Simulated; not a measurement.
# Te2Mo (bilayer, stacking AB' type, one sheet): from bands to localised orbitals, part 3 of 4

Where do the localised orbitals of Te2Mo (bilayer, stacking AB' type, one sheet) sit, how far are they spread, and how do the settings change that? The runs, in order: 

Plane waves, PAW; one sheet in a cell with vacuum, so ε is a mean over the cell's height; no spin polarisation; no spin-orbit coupling unless a run is so named.

### 4 r2SCAN, metal d, 6×6×1

input.yaml

```yaml
crystal:
  lattice:
    - [3.538197206, 0.0, 0.0]
    - [-1.769098603, 3.064168664, 0.0]
    - [0.0, 0.0, 45.5343651168]
  atoms:
    - { symbol: Mo, position: [0.3333333333, 0.6666666667, 0.2216932716] }
    - { symbol: Te, position: [0.6666666667, 0.3333333333, 0.2611385503] }
    - { symbol: Te, position: [0.6666666667, 0.3333333333, 0.1822904957] }
    - { symbol: Mo, position: [0.0, 0.0, 0.3932269085] }
    - { symbol: Te, position: [0.6666666667, 0.3333333333, 0.4326296844] }
    - { symbol: Te, position: [0.6666666667, 0.3333333333, 0.3537816298] }
  periodic: [true, true, false]
kpoints:
  mp_grid: { grid: [6, 6, 1] }
  band_path:
    path:
      - [0, 0, 0]
      - [0.5, 0, 0]
      - [0.3333333333333, 0.3333333333333, 0]
      - [0, 0, 0]
    npoints: 10
hamiltonian:
  xc: r2scan
scf:
  occupations: { method: fixed }
  n_extra_bands: 6
output:
  forces: false
  stress: false
  eigenvalues: true
  wannier:
    kmesh: [6, 6, 1]
    projections: [{ species: Mo, l: d, shell: 4 }]
    minimise: true
    write_hr: true
    conv_tol: 1.0e-08
    max_iter: 3000
```

Started as:

```sh
$ dft run input.yaml --threads 4 --pin off --max-ram 5529MiB --backend cpu --events-out ev --progress --plain --runs-dir out
```

Log:

```text
Warning: crystal.periodic: the lattice vector that does not repeat stood 0.000° off the slab's normal, 45.534 Å along it as the deck builds it. The run solves the slab on a vector along the normal, 46.598 Å long, with every atom where it was (on the deck's vector they left 34.14 Å outside them, and the widest stretch free of ions among them is 4.22 Å). A fractional position that the run reports is one of the run's cell, which starts as this one, and not of the deck's: it goes into a deck with that cell's vectors. The slab on that cell runs as it stands in a deck that lists each atom with its symbol and moment, types crystal.periodic and leaves out crystal.checkpoint, crystal.saddle_side, crystal.structure_sha256, crystal.space_group, crystal.setting, crystal.reduce_to_primitive, crystal.supercell, crystal.defects and each atom's wyckoff. Where those keys changed the vectors of the plane, lay the indices of each lattice_plane and lattice_line anew on these rows. Along the normal they count this vector already. An outside_sphere can name other atoms there (type this run's as sites). In the order of the run's atom list the slab is: crystal.lattice: [[3.538197206, 0.0, 0.0], [-1.769098603, 3.064168664, 0.0], [0.0, -0.0, 46.59807204261858]]; position: [0.33333333330000003, 0.6666666667000001, 0.21663261870018424]; position: [0.6666666666999999, 0.3333333333, 0.2551774692428635]; position: [0.6666666666999999, 0.3333333333, 0.17812930073447333]; position: [0.0, 0.0, 0.38425061039034597]; position: [0.6666666666999999, 0.3333333333, 0.42275392835605685]; position: [0.6666666666999999, 0.3333333333, 0.3457057598476667];
Warning: RAYON_NUM_THREADS=4 ignored (pool sized by the plan → 4); use --threads N
crystal.periodic: the lattice vector that does not repeat stood 0.000° off the slab's normal, 45.534 Å along it as the deck builds it. The run solves the slab on a vector along the normal, 46.598 Å long, with every atom where it was (on the deck's vector they left 34.14 Å outside them, and the widest stretch free of ions among them is 4.22 Å). A fractional position that the run reports is one of the run's cell, which starts as this one, and not of the deck's: it goes into a deck with that cell's vectors. The slab on that cell runs as it stands in a deck that lists each atom with its symbol and moment, types crystal.periodic and leaves out crystal.checkpoint, crystal.saddle_side, crystal.structure_sha256, crystal.space_group, crystal.setting, crystal.reduce_to_primitive, crystal.supercell, crystal.defects and each atom's wyckoff. Where those keys changed the vectors of the plane, lay the indices of each lattice_plane and lattice_line anew on these rows. Along the normal they count this vector already. An outside_sphere can name other atoms there (type this run's as sites). In the order of the run's atom list the slab is: crystal.lattice: [[3.538197206, 0.0, 0.0], [-1.769098603, 3.064168664, 0.0], [0.0, -0.0, 46.59807204261858]]; position: [0.33333333330000003, 0.6666666667000001, 0.21663261870018424]; position: [0.6666666666999999, 0.3333333333, 0.2551774692428635]; position: [0.6666666666999999, 0.3333333333, 0.17812930073447333]; position: [0.0, 0.0, 0.38425061039034597]; position: [0.6666666666999999, 0.3333333333, 0.42275392835605685]; position: [0.6666666666999999, 0.3333333333, 0.3457057598476667];
scf.n_extra_bands = 6 over 46 filled bands (N_el = 92.0): the run solves 52 bands
Engine: dft, aarch64-unknown-linux-gnu
Pseudopotentials: kind: paw
Pseudopotential: Mo, paw, valence charge 14, recommended cutoff 500 eV (meta_gga), Mo.paw
Pseudopotential: Te, paw, valence charge 16, recommended cutoff 500 eV (meta_gga), Te.paw
Functional definition: r2SCAN
  parameter k0 = 0.174
  parameter k1 = 0.065
  parameter a1 = 4.9479
  exchange = r2scan_x(k0 = k0, k1 = k1, a1 = a1)
  correlation = r2scan_c
Crystal: 6 atoms, lattice volume = 505.199 Å³
Basis set: ecut = 500 eV, 12889 PW (Γ), exchange–correlation on 108×108×1440 points (64 copies of the dense FFT grid, shifted against one another)
Bands: 52, of which v1, the nominal top of the filled ones, is band 46 counted from 1 (45 counted from 0)
Symmetry: 12 space group operations
Space group: P-3m1 (ITA 164), of the structure as read, at distance tolerance 8.0e-5 Å
k-points: 7 of 36
Non-local potential: Mo, projectors of the file, l = 0: 3, l = 1: 2, l = 2: 2, l = 3: 1
Non-local potential: Te, projectors of the file, l = 0: 2, l = 1: 2, l = 2: 2, l = 3: 2
PAW form: soft (Blöchl's): semilocal exchange-correlation on the pseudo side does not see the compensation charge
PAW frozen core: Mo, regenerated for the run's functional (the file was generated under x = pbe(κ = 0.804, μ = 0.2195149727645171), c = pbe(β = 0.06672455060314922))
PAW frozen core: Te, regenerated for the run's functional (the file was generated under x = pbe(κ = 0.804, μ = 0.2195149727645171), c = pbe(β = 0.06672455060314922))
PAW one-centre angular grid: Mo, 590 points (default); XC on 160 Gauss nodes
PAW one-centre angular grid: Te, 590 points (default); XC on 160 Gauss nodes
Initial density: superposition of atomic densities (neutral atoms: chi_scale 0, normalization atom), corrected by the library's trained network
Initial wavefunctions: pseudopotential atomic-orbital guess
Functional: x = r2scan, c = r2scan; τ floored in thin density (d = 2e-4 eV/Å³)
SCF iter   1: F=—  HF=-37916.124050 eV  |F-HF|=—  |Δ(HF+E_count)|=         —  Δρ=4.45e-3  dr2=2.08e-1  dr2_τ=3.83e-2  ethr=1.77e-3  ⟨swp⟩=7.6  Hψ=1698  notcnv=0  defer=25
preconditioner: auto → Resta (q_TF=auto, 2.054 Å⁻¹)  ε∞=3.2  [insulator: Δε(μ)=1.167 eV  Ē_g=6.747 eV  n_scr=36 (ndim 8)  ℏωp=9.9 eV  f_vac=0.675  ε∞_Penn≈3.2  vacuum switching on, ρ_ref=3.3e-3 e/Å³]
SCF iter   2: F=—  HF=-37916.195052 eV  |F-HF|=—  |Δ(HF+E_count)|=   7.10e-2  Δρ=3.74e-3  dr2=2.19e-1  dr2_τ=1.76e-2  ethr=2.26e-4  ⟨swp⟩=4.1  Hψ=751  notcnv=0  defer=28
SCF iter   3: F=—  HF=-37916.174988 eV  |F-HF|=—  |Δ(HF+E_count)|=   2.01e-2  Δρ=1.72e-3  dr2=5.61e-3  dr2_τ=3.42e-4  ethr=2.26e-4  ⟨swp⟩=3.6  Hψ=514  notcnv=0  defer=28
SCF iter   4: F=—  HF=-37916.183341 eV  |F-HF|=—  |Δ(HF+E_count)|=   8.35e-3  Δρ=2.72e-4  dr2=7.19e-4  dr2_τ=4.98e-5  ethr=6.10e-6  ⟨swp⟩=4.4  Hψ=925  notcnv=0  defer=28
SCF iter   5: F=—  HF=-37916.183406 eV  |F-HF|=—  |Δ(HF+E_count)|=   6.47e-5  Δρ=1.13e-4  dr2=6.33e-4  dr2_τ=1.33e-5  ethr=7.81e-7  ⟨swp⟩=3.9  Hψ=775  notcnv=0  defer=28
SCF iter   6: F=—  HF=-37916.183360 eV  |F-HF|=—  |Δ(HF+E_count)|=   4.51e-5  Δρ=5.02e-5  dr2=2.24e-5  dr2_τ=5.50e-7  ethr=6.88e-7  ⟨swp⟩=2.6  Hψ=474  notcnv=0  defer=27
SCF iter   7: F=—  HF=-37916.183438 eV  |F-HF|=—  |Δ(HF+E_count)|=   7.80e-5  Δρ=2.03e-5  dr2=2.79e-6  dr2_τ=7.76e-8  ethr=2.43e-8  ⟨swp⟩=3.6  Hψ=705  notcnv=0  defer=27
SCF iter   8: F=—  HF=-37916.183442 eV  |F-HF|=—  |Δ(HF+E_count)|=   3.89e-6  Δρ=4.26e-6  dr2=1.52e-7  dr2_τ=8.04e-9  ethr=3.04e-9  ⟨swp⟩=3.3  Hψ=662  notcnv=0  defer=27
SCF iter   9: F=-37916.183443 eV  HF=-37916.183443 eV  |F-HF|=2.90e-8  |Δ(HF+E_count)|=   2.80e-7  Δρ=1.40e-6  dr2=1.64e-8  dr2_τ=5.15e-10  ethr=1.09e-10  ⟨swp⟩=17.0  Hψ=1824  notcnv=0
SCF 1 converged in 9 iterations: F = -37916.183443 eV  dr2 = 1.64e-8
NSCF: frozen V_eff on 31 k-points
NSCF: frozen V_eff on 10 k-points
the Wannier pass solved 10 of the 36 points of its mesh, and has the states at the others by symmetry: states obtained by the crystal's operations at points that were solved too leave a residual of 1.79e-12 eV (read by the count's bands and the next), within 6.67e-6 eV
NSCF: frozen V_eff on 10 k-points
the Wannier pass solved 10 of the 36 points of its mesh, and has the states at the others by symmetry: states obtained by the crystal's operations at points that were solved too leave a residual of 1.83e-12 eV (read by the count's bands and the next), within 6.67e-6 eV
SCF converged after 9 iterations
Free energy (F): -37916.183443 eV
Harris-Foulkes:  -37916.183443 eV  (|F-HF|=2.90e-8)
Internal energy: -37916.183443 eV  (E = F + TS)
E sigma→0 (E₀):  -37916.183443 eV
Fermi energy:    -5.031267 eV
--- Per-component energies (eV) ---
  E_band       = -2804.007505
  E_kinetic    = 1605.044652
  E_local      = -489179.304821  (includes V_loc(G=0)·N_el)
  E_nonlocal   = -953.584518
  E_hartree    = 244240.076257
  E_xc         = -818.182664
  E_vxc        = -959.773650  (∫ρ·V_xc dr)
  E_paw        = -25182.407167  (= ΣΔE_a)
  E_vpaw       = -1857.865639  (= ΣTr[D̂ρ^β])
  E_aug_tail   = -0.000150  (compensation charges beyond the density's cutoff)
  E_vtau       = 61.368079  (kinetic-family band-sum trace: ∫τ·v_τ [+ j·A + Jᵃ·Aᵃ] dr)
  E_ewald      = 232371.477953
  E_core_change = 0.697015  (= ΣΔE_core)
  E_smearing   = -0.000000  (= −TS)
  E_closure    = -0.000000  (closes the sum)
  Σ components = -37916.183443   (vs F -37916.183443, Δ=0.00e0)
--- Band table (eV; the first three rows and the last of 7) ---
  k-point 0: bands = ["-67.6788", "-67.6788", "-42.4677", "-42.4677", "-42.4677", "-42.4677", "-42.4489", "-42.4489", "-42.4489", "-42.4489", "-42.3901", "-42.3901", "-42.3900", "-42.3900", "-42.3759", "-42.3759", "-42.3758", "-42.3758", "-42.3605", "-42.3601", "-42.3500", "-42.3495", "-41.0985", "-41.0985", "-40.9540", "-40.9540", "-40.9540", "-40.9540", "-18.2311", "-18.1930", "-17.2024", "-17.1379", "-10.4175", "-10.1540", "-7.2202", "-6.8302", "-6.8302", "-6.8269", "-6.8269", "-6.5535", "-6.0176", "-6.0176", "-6.0131", "-6.0131", "-5.6179", "-5.2872", "-1.8301 (-1.8301°)", "-1.8301 (-1.8301°)", "-1.7870", "-1.7870", "-1.5176", "-1.5176"]
  k-point 1: bands = ["-67.6764", "-67.6764", "-42.4639", "-42.4639", "-42.4614", "-42.4614", "-42.4555", "-42.4555", "-42.4434", "-42.4434", "-42.3927", "-42.3927", "-42.3915", "-42.3914", "-42.3847", "-42.3846", "-42.3764", "-42.3763", "-42.3583", "-42.3578", "-42.3469", "-42.3464", "-41.0762", "-41.0762", "-40.9914", "-40.9914", "-40.9602", "-40.9602", "-17.8369", "-17.7984", "-16.9299", "-16.8686", "-10.0119", "-9.7510", "-7.6949", "-7.6266", "-7.6218", "-7.3940", "-6.5196", "-6.5145", "-6.4842", "-6.4771", "-6.1260", "-5.8159", "-5.6633", "-5.4308", "-2.9897", "-2.8054", "-2.6817", "-2.5511", "-2.2401", "-2.1937"]
  k-point 2: bands = ["-67.6716", "-67.6716", "-42.4736", "-42.4736", "-42.4542", "-42.4542", "-42.4493", "-42.4493", "-42.4324", "-42.4324", "-42.3977", "-42.3977", "-42.3976", "-42.3975", "-42.3937", "-42.3936", "-42.3774", "-42.3773", "-42.3548", "-42.3543", "-42.3405", "-42.3400", "-41.0657", "-41.0657", "-41.0327", "-41.0327", "-40.9727", "-40.9727", "-16.8390", "-16.8005", "-16.2528", "-16.2002", "-9.7374", "-9.6859", "-8.9581", "-8.8904", "-8.8330", "-8.6400", "-7.2136", "-7.2043", "-6.7745", "-6.4297", "-6.0604", "-5.9794", "-5.8329", "-5.8165", "-3.5269", "-3.3204", "-3.2043", "-3.1756", "-2.2677", "-1.9756"]
  k-point 6: bands = ["-67.6680", "-67.6680", "-42.4795", "-42.4795", "-42.4487", "-42.4487", "-42.4366", "-42.4366", "-42.4356", "-42.4356", "-42.4145", "-42.4145", "-42.3973", "-42.3973", "-42.3820", "-42.3820", "-42.3818", "-42.3818", "-42.3550", "-42.3546", "-42.3365", "-42.3360", "-41.0800", "-41.0800", "-41.0232", "-41.0232", "-41.0008", "-41.0008", "-15.8089", "-15.7723", "-15.5585", "-15.5151", "-9.7843", "-9.7843", "-9.6543", "-9.6543", "-9.0213", "-9.0213", "-8.3073", "-8.1613", "-8.1613", "-8.0694", "-7.0557", "-6.7575", "-5.0313", "-5.0313", "-3.8571", "-3.8571", "-3.0071", "-3.0071", "-2.4353", "-2.2432"]
  ° read free of the cell's end (the report's vacuum.weakly_bound_levels)
Wannier search: line search 1 of at most 3000: gauge-dependent spread (as the search counts it) 2.0081698 Å², largest recent change 1.9e-1 Å² and fall left 8.3e-5 Å² against conv_tol 1.0e-8 Å², 0 stops escaped
WARN: <dir> a band of the set crosses the run's gap, since the projections lie in filled bands at some points and in empty ones at others. For the bands on one side, type output.wannier.disentanglement.window
WARN: <dir> 40 periodic images of 40 elements of H(R) lie 4.88e-4 to 1.95e-3 Å beyond their element's nearest image, near the 9.77e-4 Å window within which an element is shared among its images; whether they share it moves the interpolated H(k) by 2.3e-2 eV (Frobenius norm, root mean square over the Brillouin zone); at the model's own mesh points H(k) does not change
```

It took 60 s on 4 threads of Arm Neoverse V1, shared host; peak memory 2 GiB.

wannier.win, as written (k points left out):

```
! dft wannier90 interface
! projections by site (counted from 0) and shell: 0 4D, 3 4D
! states of the run's bands (counted from 1): combinations of 33-52
! their least projectability: 0.3613
num_bands = 10
num_wann  = 10
num_iter  = 2000
conv_tol = 1e-8
conv_window = 5
guiding_centres = true
write_hr = true

begin unit_cell_cart
Ang
  3.538197206002816  0.0  0.0
  -1.769098603001408  3.0641686639975614  0.0
  0.0  0.0  46.59807204261858
end unit_cell_cart

begin atoms_frac
Mo  0.3333333333333333  0.6666666666666666  0.21663261870018424
Te  0.6666666666666665  0.33333333333333337  0.2551774692428635
Te  0.6666666666666665  0.33333333333333337  0.17812930073447333
Mo  -2.0559685642523007e-17  4.317533984832896e-17  0.38425061039034597
Te  0.6666666666666665  0.33333333333333337  0.42275392835605685
Te  0.6666666666666665  0.33333333333333337  0.3457057598476667
end atoms_frac

mp_grid = 6 6 1
```

wannier.win names the bands that the functions span: combinations of 33-52 (counted from 1; 46 are filled). Combinations are drawn from entangled bands, so such a model needn't follow any one band.

The head of wannier.spreads.toml:

```toml
omega_i_ang2 = 42.139754520256986
omega_d_ang2 = 0.5018264875221847
omega_od_ang2 = 1.4848819643768436
omega_total_ang2 = 44.12646297215601
least_projectability = 0.36129481158446014
b_vectors_match_mmn = true
n_iter = 32
converged = true
rejected_fitted_steps = 0
```

The functions (centres in Å, on-site energies from the top of the filled bands):

| n | x | y | z | spread (Å²) | on-site (eV) | nearest atoms | distance (Å) |
| --- | --- | --- | --- | --- | --- | --- | --- |
| 1 | -0.079 | 2.088 | 10.144 | 3.306 | -0.582 | Mo1 | 0.10 |
| 2 | 0.001 | 1.777 | 10.123 | 6.078 | -1.915 | Mo1 | 0.27 |
| 3 | -0.001 | 2.316 | 10.123 | 6.068 | -1.915 | Mo1 | 0.27 |
| 4 | 0.000 | 1.951 | 10.145 | 3.306 | -0.582 | Mo1 | 0.10 |
| 5 | 0.079 | 2.088 | 10.144 | 3.306 | -0.582 | Mo1 | 0.10 |
| 6 | -0.079 | -0.046 | 17.856 | 3.306 | -0.582 | Mo4 | 0.10 |
| 7 | 0.001 | 0.266 | 17.877 | 6.078 | -1.915 | Mo4 | 0.27 |
| 8 | -0.001 | -0.273 | 17.877 | 6.068 | -1.915 | Mo4 | 0.27 |
| 9 | 0.000 | 0.091 | 17.855 | 3.306 | -0.582 | Mo4 | 0.10 |
| 10 | 0.079 | -0.046 | 17.856 | 3.306 | -0.582 | Mo4 | 0.10 |

The largest hoppings ⟨m, 0|H|n, R⟩, one of each Hermitian pair (signs follow the phases of the functions):

| m | n | R | distance (Å) | t (eV) |
| --- | --- | --- | --- | --- |
| 1 | 5 | 1 0 0 | 3.70 | 0.453 |
| 6 | 10 | 1 0 0 | 3.70 | -0.453 |
| 10 | 9 | 0 1 0 | 3.70 | -0.453 |
| 4 | 1 | 0 1 0 | 3.70 | -0.453 |
| 6 | 9 | 1 1 0 | 3.70 | -0.453 |
| 4 | 5 | 1 1 0 | 3.70 | 0.453 |
| 1 | 1 | 1 1 0 | 3.54 | -0.353 |
| 10 | 10 | 1 1 0 | 3.54 | -0.353 |
| 5 | 5 | 0 1 0 | 3.54 | -0.353 |
| 6 | 6 | 0 1 0 | 3.54 | -0.353 |
| 9 | 9 | 1 0 0 | 3.54 | -0.352 |
| 4 | 4 | 1 0 0 | 3.54 | -0.352 |
| 4 | 4 | 0 1 0 | 3.54 | -0.294 |
| 9 | 9 | 0 1 0 | 3.54 | -0.294 |

Interpolated bands at the corners of the path, eV from the top of the filled bands (the lowest 2 left out):

```
point     e3     e4     e5     e6     e7     e8     e9    e10
    Γ  -1.80  -1.80  -1.77  -1.77  -0.96  -0.96  -0.95  -0.95
    M  -2.33  -2.01  -1.35  -0.30   0.85   0.96   1.50   1.51
    K  -2.02  -1.73  -0.10  -0.10   0.50   0.60   0.60   0.71
    Γ  -1.80  -1.80  -1.77  -1.77  -0.96  -0.96  -0.95  -0.95
```

Along the path each interpolated band stays within 0.51, 0.51, 0.33, 0.27, 0.61, 0.65, 0.91, 0.81, 1.02, 1.09 eV of the nearest computed level, from the lowest band up.

Misses of an eV or more mean that the model does not follow those bands.

(Part 3 of 4 ends here.)
